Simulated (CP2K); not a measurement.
# C2H7NSi2 (SMILES C#C[SiH2][SiH2]N) at GFN2-xTB

What is the vertical ionisation energy of C2H7NSi2 at GFN2-xTB? 

The calculation is run with CP2K 2026.2.

1 further run of the same task is left out (it didn't finish).

## Step 1: The molecule

C2H7NSi2: 12 atoms, total charge 0, spin state singlet. SMILES: `C#C[SiH2][SiH2]N`. The coordinates come from a GFN2-xTB relaxation. This is one conformer, not always the lowest.

Bond lengths: C1–C2 1.203 Å, C2–Si3 1.855 Å, Si3–Si4 2.318 Å, Si4–N5 1.730 Å, C1–H6 1.053 Å, Si3–H7 1.471 Å, Si3–H8 1.475 Å, Si4–H9 1.467 Å, Si4–H10 1.469 Å, N5–H11 1.007 Å, N5–H12 1.007 Å. Some angles: C1–C2–Si3 177.7°, C2–Si3–Si4 110.3°, Si3–Si4–N5 116.0°, C2–C1–H6 179.1°, C2–Si3–H7 105.4°, C2–Si3–H8 104.2°, Si4–Si3–H7 114.5°, Si4–Si3–H8 114.6°, Si3–Si4–H9 112.3°, Si3–Si4–H10 111.5°.

## Step 2: A single-point energy at GFN2-xTB

Contents of mol.inp:

```
&FORCE_EVAL
  METHOD QUICKSTEP
  &DFT
    CHARGE 0
    MULTIPLICITY 1
    &QS
      METHOD XTB
      EPS_DEFAULT 1.0E-10
      &XTB
        GFN_TYPE TBLITE
        &TBLITE
          METHOD GFN2
        &END TBLITE
        CHECK_ATOMIC_CHARGES F
      &END XTB
    &END QS
    &POISSON
      PERIODIC NONE
      POISSON_SOLVER ANALYTIC
    &END POISSON
    &SCF
      SCF_GUESS ATOMIC
      EPS_SCF 1.0E-06
      MAX_SCF 150
      ADDED_MOS 4
      &DIAGONALIZATION
        ALGORITHM STANDARD
      &END DIAGONALIZATION
      &MIXING
        METHOD DIRECT_P_MIXING
        ALPHA 0.4
      &END MIXING
      &SMEAR ON
        METHOD FERMI_DIRAC
        ELECTRONIC_TEMPERATURE [K] 300
      &END SMEAR
    &END SCF
    &PRINT
      &MOMENTS
        PERIODIC F
        REFERENCE COM
        MAX_MOMENT 1
      &END MOMENTS
      &MO ON
        ENERGIES T
        OCCUPATION_NUMBERS T
        NDIGITS 6
        &EACH
          QS_SCF 0
        &END EACH
        ADD_LAST NUMERIC
      &END MO
      &HIRSHFELD OFF
      &END HIRSHFELD
    &END PRINT
  &END DFT
  &SUBSYS
    &CELL
      ABC [angstrom] 17.2 16.1 17.2
      PERIODIC NONE
    &END CELL
    &COORD
      C      6.946095     8.280505    10.806315
      C      8.004895     7.938165    10.349805
      Si     9.630835     7.462295     9.595025
      Si     9.992685     8.657365     7.641565
      N      8.741495     8.561015     6.451285
      H      6.021605     8.570305    11.218395
      H     10.633425     7.694865    10.646125
      H      9.532435     6.001805     9.411605
      H     10.120645    10.098195     7.884745
      H     11.178395     8.169645     6.925425
      H      8.588975     7.683005     5.981605
      H      7.851255     8.983135     6.660175
    &END COORD
  &END SUBSYS
&END FORCE_EVAL

&GLOBAL
  PROJECT_NAME mol
  RUN_TYPE ENERGY
  PRINT_LEVEL MEDIUM
&END GLOBAL
```

Started as:

```bash
$ OMP_NUM_THREADS=1 cp2k.psmp -i mol.inp > mol.out 2>&1
```

The log of the run:

```text
CP2K| version string:                                       CP2K version 2026.2
[...]
 GLOBAL| Method name                                                        CP2K
[...]
 GLOBAL| Run type                                                         ENERGY
[...]
                             - Atoms:                                         12
[...]
                             - Spherical basis functions:                     37
[...]
 Number of electrons:                                                         28
[...]
  *** SCF run converged in    20 steps ***
[...]
  Fermi energy:                                                -0.24057004830395
[...]
 TB_DIPOLE| Moment [Debye]         -0.09896710      -0.31134453      -0.21723100
 TB_DIPOLE| Derivative [a.u.]       0.00000000       0.00000000       0.00000000
[...]
 ENERGY| Total FORCE_EVAL ( QS ) energy [hartree]            -14.150960418390902
[...]
```

Wall time 0.88 s (1 thread of Intel Xeon Platinum 8488C (Sapphire Rapids), shared host); peak memory 0.19 GiB.

## Step 3: The doublet cation at the same level

Contents of molecule.inp:

```
&force_eval
 method QUICKSTEP
 &dft
  charge 1
  multiplicity 2
  unrestricted_kohn_sham T
  ! Quickstep
  &qs
   method XTB
   eps_default 1.0E-10
   &xtb
    gfn_type TBLITE
    &tblite
     method GFN2
    &end tblite
    check_atomic_charges F
   &end xtb
  &end qs
  ! cluster boundary conditions
  &poisson
   periodic NONE
   poisson_solver ANALYTIC
  &end poisson
  &scf
   scf_guess ATOMIC
   eps_scf 1.0E-06
   max_scf 150
   added_mos 8
   &diagonalization
    algorithm STANDARD
   &end diagonalization
   &mixing
    method DIRECT_P_MIXING
    alpha 0.4
   &end mixing
   &smear ON
    method FERMI_DIRAC
    electronic_temperature [K] 300
   &end smear
  &end scf
  &print
   &moments
    periodic F
    reference COM
    max_moment 1
   &end moments
   &mo ON
    energies T
    occupation_numbers T
    ndigits 6
    &each
     qs_scf 0
    &end each
    add_last NUMERIC
   &end mo
   &hirshfeld OFF
   &end hirshfeld
  &end print
 &end dft
 &subsys
  &cell
   abc 17.2 16.1 17.2
   periodic NONE
  &end cell
  &coord
   C      6.946095     8.280505    10.806315
   C      8.004895     7.938165    10.349805
   Si     9.630835     7.462295     9.595025
   Si     9.992685     8.657365     7.641565
   N      8.741495     8.561015     6.451285
   H      6.021605     8.570305    11.218395
   H     10.633425     7.694865    10.646125
   H      9.532435     6.001805     9.411605
   H     10.120645    10.098195     7.884745
   H     11.178395     8.169645     6.925425
   H      8.588975     7.683005     5.981605
   H      7.851255     8.983135     6.660175
  &end coord
 &end subsys
&end force_eval

&global
 project_name molecule
 run_type ENERGY
 print_level MEDIUM
&end global
```

Started as:

```bash
$ OMP_NUM_THREADS=1 cp2k.psmp -i molecule.inp -o molecule.out
```

The log of the run:

```text
CP2K| version string:                                       CP2K version 2026.2
[...]
 GLOBAL| Method name                                                        CP2K
[...]
 GLOBAL| Run type                                                         ENERGY
[...]
                             - Atoms:                                         12
[...]
                             - Spherical basis functions:                     37
[...]
 Number of electrons:                                                         14
[...]
  *** SCF run converged in    26 steps ***
[...]
  Fermi energy:                                                -0.54909113628622
[...]
 TB_DIPOLE| Moment [Debye]          0.73074348      -0.28789629      -1.05266497
 TB_DIPOLE| Derivative [a.u.]       0.00000000       0.00000000       0.00000000
[...]
 ENERGY| Total FORCE_EVAL ( QS ) energy [hartree]            -13.702495653216037
[...]
```

Run time: 0.94 s. Hardware: 1 thread of Intel Xeon Platinum 8488C (Sapphire Rapids), shared host; peak memory 0.19 GiB.

## Step 4: Results

Level: GFN2-xTB.

```
                                                   quantity         value
                             singlet C2H7NSi2: total energy  -14.15096 Eh
singlet C2H7NSi2: dipole moment (from atomic charges alone)        0.39 D
                              singlet C2H7NSi2: HOMO energy      -9.57 eV
                              singlet C2H7NSi2: LUMO energy      -5.65 eV
                            singlet C2H7NSi2: HOMO–LUMO gap       3.92 eV
                               doublet cation: total energy  -13.70250 Eh
         doublet cation: HOMO energy (highest over α and β)     -15.04 eV
          doublet cation: LUMO energy (lowest over α and β)     -14.84 eV
         vertical ionisation energy (to the doublet cation)     12.203 eV
```

In words: Removing an electron at fixed nuclei costs 12.20 eV (281 kcal/mol). xTB total energies overstate such differences by several eV unless an empirical shift is taken off; none is applied here. The dipole (singlet C2H7NSi2) comes from point charges on the atoms alone, without atomic dipoles, so it is partial.
